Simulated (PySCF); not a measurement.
# C5H6O2S: runs on many settings, part 2 of 2

PySCF 2.14.0. Atoms count from 0. The steps go on from the part before.

### Step 5. Indirect couplings: PBE0/6-31G*

The job: settings as JSON, then the geometry in Å.

```
{"job": {"kind": "j", "xc": "PBE0", "basis": "6-31G*", "scf": {"max_cycle": 98}}, "charge": 0, "multiplicity": 1}
C     -2.562907     0.425276     0.160486
S     -1.958049    -0.894429     0.238320
C     -0.120163    -0.792865     0.083948
C      0.993504    -1.573575     0.074416
C      2.096908    -0.693217    -0.099792
C      1.564573     0.553156    -0.181899
O      2.151538     1.750876    -0.347117
O      0.214173     0.517848    -0.072681
H     -2.333893     0.872237    -0.801987
H     -3.632364     0.274221     0.260751
H     -2.191376     1.043173     0.972185
H      1.023323    -2.637161     0.178007
H      3.132372    -0.950426    -0.154976
H      1.470470     2.434341    -0.361243
```

Level: PBE0/6-31G* indirect spin-spin coupling, non-relativistic, gas phase.

Output:

```text
final grid: 122440 points
cycle   1  E = -741.9730855275  dE =  2.117e+00  |g| = 7.309e-01  |ddm| = 4.087e+00
cycle   2  E = -741.9159834652  dE =  5.710e-02  |g| = 9.163e-01  |ddm| = 1.258e+00
cycle   3  E = -742.0826098438  dE = -1.666e-01  |g| = 1.132e-01  |ddm| = 7.054e-01
cycle   4  E = -742.0853544206  dE = -2.745e-03  |g| = 5.128e-02  |ddm| = 1.671e-01
cycle   5  E = -742.0859088916  dE = -5.545e-04  |g| = 1.616e-02  |ddm| = 5.815e-02
cycle   6  E = -742.0859658935  dE = -5.700e-05  |g| = 3.249e-03  |ddm| = 1.714e-02
cycle   7  E = -742.0859681545  dE = -2.261e-06  |g| = 1.081e-03  |ddm| = 4.342e-03
cycle   8  E = -742.0859684139  dE = -2.595e-07  |g| = 3.742e-04  |ddm| = 1.315e-03
cycle   9  E = -742.0859684486  dE = -3.470e-08  |g| = 8.135e-05  |ddm| = 4.979e-04
cycle  10  E = -742.0859684504  dE = -1.815e-09  |g| = 2.174e-05  |ddm| = 1.381e-04
cycle  11  E = -742.0859684506  dE = -1.123e-10  |g| = 1.143e-05  |ddm| = 3.897e-05
converged SCF energy = -742.0859684506

Indirect spin-spin couplings (Hz)
  i      j    bonds     total        FC       PSO       DSO        SD
  0 C    1 S    1      7.514     9.656    -2.180     0.038         -
  0 C    2 C    2     -3.379    -3.163    -0.186    -0.030         -
  0 C    3 C    3      0.068     0.192    -0.025    -0.100         -
  0 C    4 C    4      0.305     0.349     0.032    -0.075         -
  0 C    7 O    3     -3.652    -3.647     0.040    -0.045         -
  0 C    8 H    1    133.990   131.783     0.872     1.336         -
  0 C    9 H    1    147.356   145.093     0.981     1.282         -
  0 C   10 H    1    133.953   131.747     0.870     1.336         -
  0 C   11 H    4     -0.203     0.049     0.148    -0.400         -
  0 C   12 H    5      0.158     0.295     0.172    -0.309         -
  1 S    2 C    1    -20.599   -20.369    -0.297     0.068         -
  1 S    3 C    2      0.782     2.178    -1.391    -0.005         -
  1 S    4 C    3     -0.182     0.060    -0.224    -0.019         -
  1 S    5 C    3     -0.895    -0.195    -0.682    -0.019         -
  1 S    8 H    2     -1.686    -1.099    -0.503    -0.084         -
  1 S    9 H    2     13.610    13.424     0.265    -0.079         -
  1 S   10 H    2     -1.657    -1.072    -0.501    -0.084         -
  1 S   11 H    3     -0.673    -0.461    -0.198    -0.014         -
  1 S   12 H    4      0.260     0.367    -0.017    -0.090         -
  2 C    3 C    1    103.551   108.877    -5.644     0.319         -
  2 C    4 C    2     -1.591    -2.100     0.466     0.043         -
  2 C    5 C    2      4.014     3.438     0.521     0.055         -
  2 C    6 O    3      0.227    -0.453     0.622     0.057         -
  2 C    7 O    1     17.604    13.123     4.676    -0.195         -
  2 C    8 H    3      4.762     4.830    -0.155     0.088         -
  2 C    9 H    3     32.699    33.117     0.117    -0.535         -
  2 C   10 H    3      4.826     4.893    -0.156     0.090         -
  2 C   11 H    2      0.852     1.898    -0.819    -0.227         -
  2 C   12 H    3      9.007     9.115     0.388    -0.496         -
  2 C   13 H    4     -1.081    -0.714    -0.004    -0.363         -
  3 C    4 C    1     81.647    84.828    -3.450     0.268         -
  3 C    5 C    2      1.956     1.765     0.135     0.056         -
  3 C    6 O    3     -1.084    -1.267     0.129     0.055         -
  3 C    7 O    2      0.548    -0.452     1.002    -0.003         -
  3 C    8 H    4      1.513     1.685     0.084    -0.256         -
  3 C    9 H    4      0.977     1.179     0.197    -0.398         -
  3 C   10 H    4      1.524     1.694     0.084    -0.254         -
  3 C   11 H    1    170.954   169.777     0.138     1.039         -
  3 C   12 H    2      1.359     2.049    -0.343    -0.347         -
  3 C   13 H    4      0.613     0.870     0.219    -0.476         -
  4 C    5 C    1    115.405   120.942    -5.880     0.343         -
  4 C    6 O    2     -8.724    -9.778     1.029     0.025         -
  4 C    7 O    2     -2.065    -2.829     0.764     0.000         -
  4 C    8 H    5     -0.661    -0.562     0.114    -0.214         -
  4 C    9 H    5      1.132     1.303     0.166    -0.337         -
  4 C   10 H    5     -0.654    -0.555     0.114    -0.213         -
  4 C   11 H    2      0.920     1.587    -0.329    -0.338         -
  4 C   12 H    1    172.885   171.567     0.252     1.066         -
  4 C   13 H    3      3.640     4.194     0.174    -0.728         -
  5 C    6 O    1      8.819     6.445     2.537    -0.164         -
  5 C    7 O    1     10.356     5.085     5.474    -0.204         -
  5 C    8 H    5      0.905     0.965     0.027    -0.087         -
  5 C   10 H    5      0.904     0.964     0.027    -0.086         -
  5 C   11 H    3      8.368     8.570     0.272    -0.474         -
  5 C   12 H    2      1.213     2.302    -0.861    -0.227         -
  5 C   13 H    2     -4.887    -4.254    -0.268    -0.365         -
  6 O   11 H    4     -0.692    -0.880    -0.041     0.229         -
  6 O   12 H    3      1.128     0.909     0.158     0.061         -
  6 O   13 H    1    -76.916   -66.561    -9.841    -0.514         -
  7 O    8 H    4     -0.347    -0.225     0.135    -0.257         -
  7 O    9 H    4      0.467     0.355    -0.054     0.166         -
  7 O   10 H    4     -0.336    -0.214     0.134    -0.256         -
  7 O   11 H    3     -1.748    -2.083     0.037     0.298         -
  7 O   12 H    3     -1.869    -2.134    -0.045     0.309         -
  7 O   13 H    3     -0.260    -0.628     0.574    -0.206         -
  8 H    9 H    2    -19.347   -18.788     1.497    -2.055         -
  8 H   10 H    2    -10.745   -10.255     1.399    -1.889         -
  8 H   11 H    5     -1.368    -0.747     0.550    -1.170         -
  8 H   13 H    7      0.291    -0.062    -0.473     0.825         -
  9 H   10 H    2    -19.347   -18.787     1.497    -2.057         -
  9 H   11 H    5     -0.420     0.317     0.554    -1.291         -
  9 H   12 H    6      0.248     0.811     0.633    -1.197         -
  9 H   13 H    7     -0.209     0.014     0.253    -0.476         -
 10 H   11 H    5     -1.362    -0.744     0.547    -1.166         -
 10 H   13 H    7      0.289    -0.062    -0.471     0.822         -
 11 H   12 H    3      3.454     3.931     0.438    -0.915         -
 11 H   13 H    5     -0.289     0.449     1.088    -1.825         -
 12 H   13 H    4     -1.091    -0.024     1.536    -2.604         -
```

Wall time 28 s (1 thread of Intel Xeon Platinum 8259CL at 2.50GHz, shared host); peak memory 0.74 GiB.

The run ended normally, but its values are not to be used for the molecule: one atom of the first bond was moved so that the bond is 0.8 times as long. Its HOMO lies at -5.03 eV, against -5.33 eV in step 2 (PBE0/pcSseg-1), a different level, so the two don't compare directly.

### Step 6. Shielding tensors: BP86/Sadlej pVTZ

Settings changed since step 5:

```diff
@@ -1,4 +1,4 @@
-{"job": {"kind": "j", "xc": "PBE0", "basis": "6-31G*", "scf": {"max_cycle": 98}}, "charge": 0, "multiplicity": 1}
+{"job": {"kind": "nmr", "xc": "BP86", "basis": "Sadlej pVTZ", "pop": false, "scf": {"conv": 1e-15, "max_cycle": 8}}, "charge": 0, "multiplicity": 1}
 C     -2.562907     0.425276     0.160486
-S     -1.958049    -0.894429     0.238320
+S     -1.806834    -1.224355     0.257779
 C     -0.120163    -0.792865     0.083948
```

Level: GIAO BP86/Sadlej pVTZ NMR shielding, non-relativistic, gas phase.

Output:

```text
final grid: 122440 points
cycle   1  E = -742.7259630848  dE =  1.377e+00  |g| = 8.470e-01  |ddm| = 9.065e+01
cycle   2  E = -742.4195814389  dE =  3.064e-01  |g| = 1.468e+00  |ddm| = 2.142e+01
cycle   3  E = -742.8670592528  dE = -4.475e-01  |g| = 1.945e-01  |ddm| = 8.339e+00
cycle   4  E = -742.8729501054  dE = -5.891e-03  |g| = 1.333e-01  |ddm| = 1.813e+00
cycle   5  E = -742.8767886065  dE = -3.839e-03  |g| = 4.314e-02  |ddm| = 8.106e-01
cycle   6  E = -742.8772158163  dE = -4.272e-04  |g| = 6.707e-03  |ddm| = 2.632e-01
cycle   7  E = -742.8772235087  dE = -7.692e-06  |g| = 3.787e-03  |ddm| = 5.629e-02
cycle   8  E = -742.8772270013  dE = -3.493e-06  |g| = 9.902e-04  |ddm| = 2.803e-02
SCF not converged, last energy = -742.8772270013
```

Run time: 55 s. Hardware: 1 thread of Intel Xeon Platinum 8259CL at 2.50GHz, shared host.

Why it failed: The cap of 8 cycles ended the SCF at a gradient of 9.9e-04. The remedy is to raise the cap, and loosen the threshold, which lies past double precision. Numbers printed on the way are no properties of the molecule.

### Step 7. Comparing the runs: NMR shifts

Shifts (ppm) of some atoms, chosen among heavy atoms and hydrogens apart, with basis size and wall time:

```csv
run,C5,C2,C3,H11,H12,O7,O6,functions,time
PBE0/pcSseg-1,165.5,138.8,111.8,6.21,5.49,277.5,107.7,173,33 s
B97-2/6-31G*,146.4,125.8,100.6,5.71,4.96,230.2,81.1,128,27 s
```

### Step 8. What came out

What follows sums up all 2 parts.

| quantity | value |
| --- | --- |
| 13C shifts against TMS (PBE0/pcSseg-1) | 165.5, 138.8, 111.8, 88.1, 17.5 ppm |
| 1H shifts against TMS (PBE0/pcSseg-1, means over atoms taken as alike) | 6.21, 5.49, 4.42, 2.47 ppm |
| 33S shifts against CS2 (PBE0/pcSseg-1) | -7 ppm |
| 17O shifts against H2O (PBE0/pcSseg-1) | 277.5, 107.7 ppm |
| lowest singlet (PBE0/def2-SVPD) | 4.21 eV (295 nm), f = 0.000 |
| brightest single state of those computed | state 3, 5.21 eV, f = 0.299 |
| lowest triplet | 3.52 eV |
| range of the shift of O7 | 230.2 to 277.5 ppm |
| property runs in this session | 5, of which 1 failed and 1 gave unsound results |

Single values in the summary come from the first run of each kind that ended normally (PBE0/pcSseg-1; PBE0/def2-SVPD), which need not be the best level. At PBE0/pcSseg-1: The largest span, 476 ppm, is at S1, where the paramagnetic term is -544 ppm. NICS(1)zz of -20 ppm above the planar ring from C2 marks a diatropic (aromatic) ring current. The first singlet state (HOMO→LUMO 0.95) lies at 4.21 eV and is dark; of the 6 states computed, the strongest absorption comes from state 3 at 5.21 eV. The lowest triplet lies 0.69 eV below the lowest singlet (triplets in Tamm-Dancoff, singlets in full TDDFT). Among the atoms with a shift in every run: Across the 2 runs the shift of O7 moves most, between 230.2 (B97-2/6-31G*) and 277.5 ppm (PBE0/pcSseg-1).
